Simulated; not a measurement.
# 4 H2O + 1 CH3CN in a periodic box: molecular dynamics, part 2 of 3

The plan is to see how the packed molecules move, order and perhaps react. The start is relaxed first. Runs: 300 steps of 0.5 fs under a Langevin thermostat at 700 K; 400 steps of 0.5 fs under a Nosé-Hoover thermostat at 700 K. The molecules were packed at random to 1.134 g/cm³.

DFT PBE+D3(BJ), plane waves, PAW, scalar-relativistic, no spin polarisation. Earlier steps stand in the parts before.

## 7. Snapshots as a file

Positions (Å) and forces (eV/Å):

```xyz
18
Lattice="5.491 0.000 0.000 0.000 5.491 0.000 0.000 0.000 5.491" Properties=species:S:1:pos:R:3:forces:R:3 pbc="T T T" time_fs=25.0 T=466 dE=1.4132
O     1.855    5.036    1.956    0.133   -0.298    0.049
H     2.278    4.968    1.087    0.336    0.205    0.064
H     1.150    4.390    1.880   -0.759   -0.687   -0.033
O     1.416    0.590    4.509   -0.639   -0.315    0.756
H     1.701    1.467    4.864    0.217   -1.089   -1.012
H     1.865    0.219    3.711    0.403    1.197    0.225
O     4.275    0.436    3.007    0.038    0.259   -0.355
H     5.089    0.292    3.571   -0.465    0.744   -1.054
H     4.522    0.890    2.111    0.058   -0.956    2.682
O     0.519    1.779    1.583   -1.393    1.088   -1.946
H     0.642    0.820    1.472    0.804   -0.294    0.018
H    -0.088    2.020    0.813    1.115   -0.032    1.200
C     3.301    3.074    4.405   -1.022    0.781   -1.955
C     3.985    3.674    5.401    3.023    1.576    3.968
N     4.629    4.155    6.267   -0.766   -0.570   -1.333
H     3.587    3.659    3.534   -0.064    0.512   -1.097
H     3.587    2.098    4.118    0.253   -1.901   -0.038
H     2.261    3.285    4.558   -1.271   -0.221   -0.139
18
Lattice="5.491 0.000 0.000 0.000 5.491 0.000 0.000 0.000 5.491" Properties=species:S:1:pos:R:3:forces:R:3 pbc="T T T" time_fs=50.0 T=656 dE=1.3578
O     1.649    5.009    1.765    2.814   -0.857    0.230
H     2.459    4.486    1.439   -1.557    1.240    0.717
H     0.887    4.650    1.311   -0.828   -0.225   -0.454
O     1.308    0.670    4.555   -0.589    1.669    1.519
H     1.448    1.634    4.848   -0.295   -2.235   -0.797
H     1.844    0.531    3.780    0.683   -0.012   -1.017
O     4.054    0.332    2.944   -4.916   -1.739    0.877
H     4.781    0.054    3.408    3.381   -0.896    1.959
H     4.356    0.963    2.368    1.796    2.703   -2.587
O     0.490    1.864    1.685   -1.795    2.403   -0.930
H     1.313    1.367    1.599    0.366   -0.436   -0.653
H     0.271    2.600    0.986    1.024   -1.960    1.778
C     3.210    3.078    4.271   -0.186    1.222    2.171
C     4.046    3.731    5.305   -1.548   -1.292   -1.286
N     4.721    4.058    6.188    0.336    0.350   -0.054
H     3.370    3.574    3.343    0.286    0.294   -1.205
H     3.417    2.021    4.278    0.533   -0.713   -0.295
H     2.116    3.183    4.495    0.496    0.483    0.028
18
Lattice="5.491 0.000 0.000 0.000 5.491 0.000 0.000 0.000 5.491" Properties=species:S:1:pos:R:3:forces:R:3 pbc="T T T" time_fs=75.0 T=603 dE=1.5444
O     1.558    5.033    1.920    0.079   -0.366    0.237
H     2.483    5.028    2.225    0.554    0.495    0.061
H     1.573    4.775    0.998   -0.242   -0.042   -0.691
O     1.334    0.745    4.434   -1.947    0.275   -1.783
H     0.647    1.452    4.466    0.573    0.217    1.197
H     0.975    0.499    3.518    1.476   -0.668    1.141
O     3.991    0.166    2.977    2.189    1.573   -1.877
H     4.057    0.211    3.949    0.479    0.283   -0.318
H     4.782    0.721    2.467   -2.930   -1.370    2.069
O     0.414    1.987    1.689   -0.234   -2.212    0.534
H     0.885    1.069    1.677    0.232    1.693   -0.352
H     0.998    2.711    1.430    0.014   -0.192    0.169
C     3.058    3.167    4.279   -1.606    0.609    0.398
C     3.980    3.642    5.284    1.289   -0.174   -0.151
N     4.893    3.918    5.980   -1.610    0.280   -1.168
H     3.296    3.559    3.248    0.132   -0.486    0.893
H     2.895    2.081    4.308    0.499   -0.061   -0.094
H     1.975    3.493    4.522    1.052    0.148   -0.266
18
Lattice="5.491 0.000 0.000 0.000 5.491 0.000 0.000 0.000 5.491" Properties=species:S:1:pos:R:3:forces:R:3 pbc="T T T" time_fs=100.0 T=760 dE=1.3818
O     1.670    4.999    1.981    0.388   -1.051    1.926
H     2.647    5.157    1.974   -0.744    0.372   -0.475
H     1.086    5.139    1.252    0.240   -0.021   -1.423
O     1.380    0.886    4.406   -0.213   -1.171   -2.321
H     0.761    0.729    5.077   -1.509    0.287    2.430
H     0.938    0.293    3.726    1.365    0.508    0.093
O     3.929    0.144    3.106   -0.059    1.117    0.235
H     3.895    1.118    3.272   -0.523   -0.581    0.261
H     4.690    0.181    2.528    0.958   -0.326   -0.838
O     0.434    1.827    1.622   -2.499    0.140   -1.474
H     1.175    1.704    2.147    2.603   -0.804    1.800
H     0.179    2.724    1.838   -0.356    0.754   -0.380
C     2.927    3.179    4.423    0.004   -2.233   -0.317
C     3.995    3.580    5.276   -1.303    0.627   -1.569
N     4.962    4.002    5.740    1.027    0.602    1.121
H     3.206    3.336    3.314   -0.211   -0.275    1.395
H     2.655    2.081    4.698    0.749    1.273   -0.862
H     1.913    3.584    4.551    0.085    0.782    0.398
18
Lattice="5.491 0.000 0.000 0.000 5.491 0.000 0.000 0.000 5.491" Properties=species:S:1:pos:R:3:forces:R:3 pbc="T T T" time_fs=125.0 T=791 dE=0.8743
O     1.823    4.697    1.960   -1.682   -0.705   -1.416
H     2.753    4.934    1.822    0.025   -0.154   -0.361
H     1.291    4.650    1.071    1.400    0.392    2.030
O     1.307    0.744    4.543   -0.606    0.063    0.159
H     0.433    0.840    4.978    0.441   -0.222    0.062
H     1.183   -0.018    3.957    0.090   -0.182   -0.467
O     3.998    0.185    3.110   -0.620    0.740   -0.393
H     3.286    0.802    2.804    0.377   -0.474    0.571
H     4.740    0.471    2.550    0.457   -0.024   -0.319
O     0.502    1.743    1.576   -1.089    1.348    2.673
H     0.357    2.047    2.559    0.827   -0.951   -2.136
H     0.084    2.531    1.159    0.281   -0.162   -0.227
C     2.989    2.950    4.626   -0.366   -0.321    2.725
C     4.167    3.579    5.135   -2.874   -1.020   -0.974
N     5.015    4.100    5.694    2.454    1.093    1.143
H     2.881    3.050    3.611   -0.120    0.226   -2.766
H     2.898    1.896    4.941    0.402    0.067   -0.224
H     2.029    3.354    5.071    0.603    0.285   -0.080
18
Lattice="5.491 0.000 0.000 0.000 5.491 0.000 0.000 0.000 5.491" Properties=species:S:1:pos:R:3:forces:R:3 pbc="T T T" time_fs=150.0 T=582 dE=1.3240
O     1.977    4.404    1.975   -1.413   -1.042    1.674
H     2.746    4.496    1.458    1.797    0.474   -1.072
H     1.408    5.151    1.779   -0.453    0.507   -0.492
O     1.216    0.649    4.611   -0.957   -1.022    1.124
H     0.675    0.226    5.449    1.173    0.799   -3.381
H     0.925    0.267    3.722   -0.183    0.057    2.086
O     4.119    0.290    2.901    1.581    0.680   -0.831
H     3.181    0.184    3.110   -0.188    0.239   -0.591
H     4.346    0.801    2.053   -0.952   -0.775    1.516
O     0.537    1.766    1.578   -0.326   -1.198    1.766
H     0.644    2.005    2.544    0.030    0.205   -1.437
H     1.004    2.394    1.020    0.101    0.617    0.155
C     3.129    2.860    4.752   -2.410    0.622   -0.526
C     4.248    3.594    5.165    2.751    0.633    2.788
N     5.175    4.036    5.780   -2.307   -0.422   -2.021
H     2.984    3.008    3.684    0.008   -0.272   -0.379
H     3.058    1.791    5.002    0.523    0.016   -0.027
H     2.113    3.292    5.161    1.226   -0.118   -0.352
```

On run 1: Against a set 700 K the second half averages 670 K with a spread of 75 K (in equilibrium 18 atoms would scatter by about 135 K, over a far longer run). Over the second half H atoms stand 1.1 Å (root mean square) from where they began, and the farthest move is 2.2 Å.

## 8. Run 2

400 steps of 0.5 fs under a Nosé-Hoover thermostat at 700 K, starting from the last frame of an earlier run, with new velocities.

The input, input.yaml:

```yaml
accuracy: low
crystal:
  lattice:
    - [5.491447, 0.0, 0.0]
    - [0.0, 5.491447, 0.0]
    - [0.0, 0.0, 5.491447]
  atoms:
    - { symbol: O, position: [0.35993793, 0.80202634, 0.35967907] }
    - { symbol: H, position: [0.50009795, 0.81866888, 0.26557842] }
    - { symbol: H, position: [0.25646961, 0.93799783, 0.32399797] }
    - { symbol: O, position: [0.22152783, 0.11814983, 0.839726] }
    - { symbol: H, position: [0.12286012, 0.04118044, 0.99232387] }
    - { symbol: H, position: [0.16848376, 0.04870256, 0.67770006] }
    - { symbol: O, position: [0.74999472, 0.05273893, 0.52832539] }
    - { symbol: H, position: [0.57927225, 0.03351473, 0.56634578] }
    - { symbol: H, position: [0.79143604, 0.14583794, 0.37376206] }
    - { symbol: O, position: [0.09784805, 0.321653, 0.28732035] }
    - { symbol: H, position: [0.11718004, 0.36505219, 0.46334597] }
    - { symbol: H, position: [0.18289936, 0.43591831, 0.185677] }
    - { symbol: C, position: [0.56975412, 0.5207918, 0.86534839] }
    - { symbol: C, position: [0.77348568, 0.65443038, 0.9404981] }
    - { symbol: "N", position: [0.94229193, 0.73496697, 1.05249918] }
    - { symbol: H, position: [0.54330328, 0.54783274, 0.67089609] }
    - { symbol: H, position: [0.55680271, 0.3261186, 0.9109453] }
    - { symbol: H, position: [0.38470535, 0.59951408, 0.93988527] }
basis:
  ecutwfc: 420.0
kpoints:
  mp_grid: { grid: [1, 1, 1] }
hamiltonian:
  xc: pbe
  dispersion: d3bj
scf:
  occupations: { method: fermi_dirac, width: 0.02 }
  lower_state_search: "off"
md:
  timestep: 0.5
  n_steps: 400
  ensemble: nvt_nose_hoover
  temperature: 700.0
  initial_velocities: maxwell_boltzmann
  seed: 186309
  nose_hoover: { tau: 100.0, chain_length: 3 }
```

Launch:

```
dft run input.yaml --threads 1 --pin off --max-ram 3072MiB --backend cpu --events-out ev --progress --plain --runs-dir out
```

The program printed (excerpt; [...] marks lines left out):

```text
Warning: md: disabling space-group detection — thermal motion breaks the input geometry's symmetry, so no spatial operation reduces the k-mesh or symmetrises the density; time reversal is kept, so that k and −k are solved as one point where they differ and the mesh holds both, and exact [...]
Warning: RAYON_NUM_THREADS=1 ignored (pool sized by the plan → 1); use --threads N
[...]
Pseudopotentials: kind: paw
Pseudopotential: O, paw, valence charge 6, recommended cutoff 420 eV (normal), O.paw
Pseudopotential: H, paw, valence charge 1, recommended cutoff 420 eV (normal), H.paw
[...]
md step     8: t =     4.00 fs  T =   519.4 K  F+E_penalty+E_count = -3330.65790126 eV  E_kin = 1.141423 eV  conserved = -3329.51639592 eV  (4 SCF iters, 3 dispersion substeps)
[...]
md step    12: t =     6.00 fs  T =   622.4 K  F+E_penalty+E_count = -3330.89218935 eV  E_kin = 1.367716 eV  conserved = -3329.52454145 eV  (4 SCF iters, 3 dispersion substeps)
[...]
md step    15: t =     7.50 fs  T =   579.9 K  F+E_penalty+E_count = -3330.79600703 eV  E_kin = 1.274359 eV  conserved = -3329.52193090 eV  (4 SCF iters, 3 dispersion substeps)
md step    16: t =     8.00 fs  T =   554.9 K  F+E_penalty+E_count = -3330.73974707 eV  E_kin = 1.219324 eV  conserved = -3329.52079214 eV  (5 SCF iters, 3 dispersion substeps)
```

## 9. The log goes on: dynamics from the last frame of the run before

Output, continued (excerpt; [...] marks lines left out):

```text
md step    17: t =     8.50 fs  T =   537.0 K  F+E_penalty+E_count = -3330.69905082 eV  E_kin = 1.180019 eV  conserved = -3329.51949490 eV  (4 SCF iters, 3 dispersion substeps)
[...]
md step    29: t =    14.50 fs  T =   658.4 K  F+E_penalty+E_count = -3330.96754357 eV  E_kin = 1.446708 eV  conserved = -3329.52324771 eV  (5 SCF iters, 3 dispersion substeps)
[...]
  atom   4  O     -3.90999804    -1.26184438     0.20937543
  atom   5  H      0.32033474     0.17420946    -0.86818303
  atom   6  H      3.20435740     1.56237141     0.46427609
  atom   7  O     -0.76230260     1.55224621     1.86984441
  atom   8  H      1.63245061    -0.98085182    -1.46742852
[...]
--- MD trajectory: 400 steps, t = 0.0 → 200.0 fs ---
  final state: T = 912.1 K   F+E_penalty+E_count = -3330.87210232 eV   E_kin = 2.004361 eV
  conserved energy: peak-to-peak 1.864e-2 eV (1.036e-3 eV/atom) over 200.0 fs
```

It took 4.2 min on 1 thread of an Arm CPU, shared host; peak memory 0.31 GiB.

## 10. What the atoms did

The trajectory, every 21 steps (energies from step 0); msd is the mean square displacement from the start, the centre of mass held:

```
time (fs)  T (K)  potential energy change (meV/atom)  conserved energy change (meV/atom)  msd H (Å²)  msd C (Å²)  msd O (Å²)  msd N (Å²)
      0.0    700                                 0.0                                0.00       0.000       0.000       0.000       0.000
     10.5    670                                 3.6                               -0.11       0.070       0.006       0.010       0.002
     21.0    576                                15.0                               -0.40       0.194       0.021       0.034       0.007
     31.5    586                                14.7                                0.08       0.313       0.029       0.057       0.031
     42.0    615                                11.7                               -0.28       0.442       0.034       0.070       0.072
     52.5    692                                 3.4                               -0.17       0.554       0.059       0.081       0.123
     63.0    665                                 7.7                               -0.17       0.588       0.084       0.093       0.162
     73.5    640                                12.3                                0.01       0.567       0.117       0.111       0.163
     84.0    801                                -5.6                               -0.01       0.635       0.165       0.111       0.173
     94.5    478                                35.4                                0.07       0.796       0.204       0.106       0.187
    105.0    620                                19.8                               -0.06       0.949       0.183       0.099       0.184
    115.5    690                                13.6                                0.16       1.003       0.185       0.088       0.188
    126.0    710                                13.2                               -0.16       1.102       0.191       0.074       0.198
    136.5    932                               -11.2                               -0.19       1.126       0.165       0.076       0.160
    147.0    716                                18.0                               -0.05       1.132       0.179       0.093       0.111
    157.5    721                                21.3                                0.37       1.131       0.139       0.118       0.098
    168.0    863                                 6.2                               -0.44       1.172       0.116       0.172       0.072
    178.5    821                                14.3                               -0.23       1.092       0.113       0.226       0.050
    189.0    791                                21.5                                0.17       1.127       0.094       0.268       0.078
    199.5    852                                17.6                                0.29       1.308       0.101       0.279       0.152
    200.0    912                                10.3                                0.27       1.308       0.101       0.280       0.156
```

time (fs), T (K) and a bar:
```
      0.0        700 ############
      8.5        537 
     17.5        610 #####
     26.0        537 
     35.0        625 ######
     43.5        615 ######
     52.0        734 ##############
     61.0        628 #######
     69.5        709 #############
     78.5        750 ################
     87.0        820 #####################
     95.5        559 ##
    104.5        655 #########
    113.0        828 #####################
    121.5        776 #################
    130.5        682 ###########
    139.0        854 #######################
    148.0        779 ##################
    156.5        806 ####################
    165.0        934 #############################
    174.0        873 ########################
    182.5        890 ##########################
    191.5        949 ##############################
    200.0        912 ###########################
```

Pair distribution over the second half of the run:

```
r (Å)  g H–H  g O–H  g H–C
 0.68   0.00   0.00   0.00
 0.84   0.00   2.68   0.00
 1.00   0.00  11.96   3.13
 1.16   0.01   0.86   5.83
 1.32   0.22   0.00   0.16
 1.48   1.32   0.04   0.00
 1.64   1.46   0.36   0.04
 1.80   0.96   0.51   0.18
 1.96   0.70   0.62   0.74
 2.12   0.70   0.71   1.27
 2.28   1.02   0.59   0.57
 2.44   1.09   0.69   0.23
 2.60   1.10   0.82   0.25
```

First peaks of g(r) (not always the tallest), and, where a minimum follows, the mean number of second-named atoms round a first-named one up to the next minimum:

```
pair  peak (Å)  height  minimum (Å)  neighbours
 H–H      1.56     1.6         2.04         1.6
 O–H      1.00    12.0         1.32         2.0
 H–C      1.08     6.9         1.40         0.3
```

Maxima of the velocity power spectrum (cm⁻¹, relative height; resolution about 330 cm⁻¹): 210 (100), 960 (46), 1330 (36), 3540 (38).

(Part 2 of 3 ends here.)
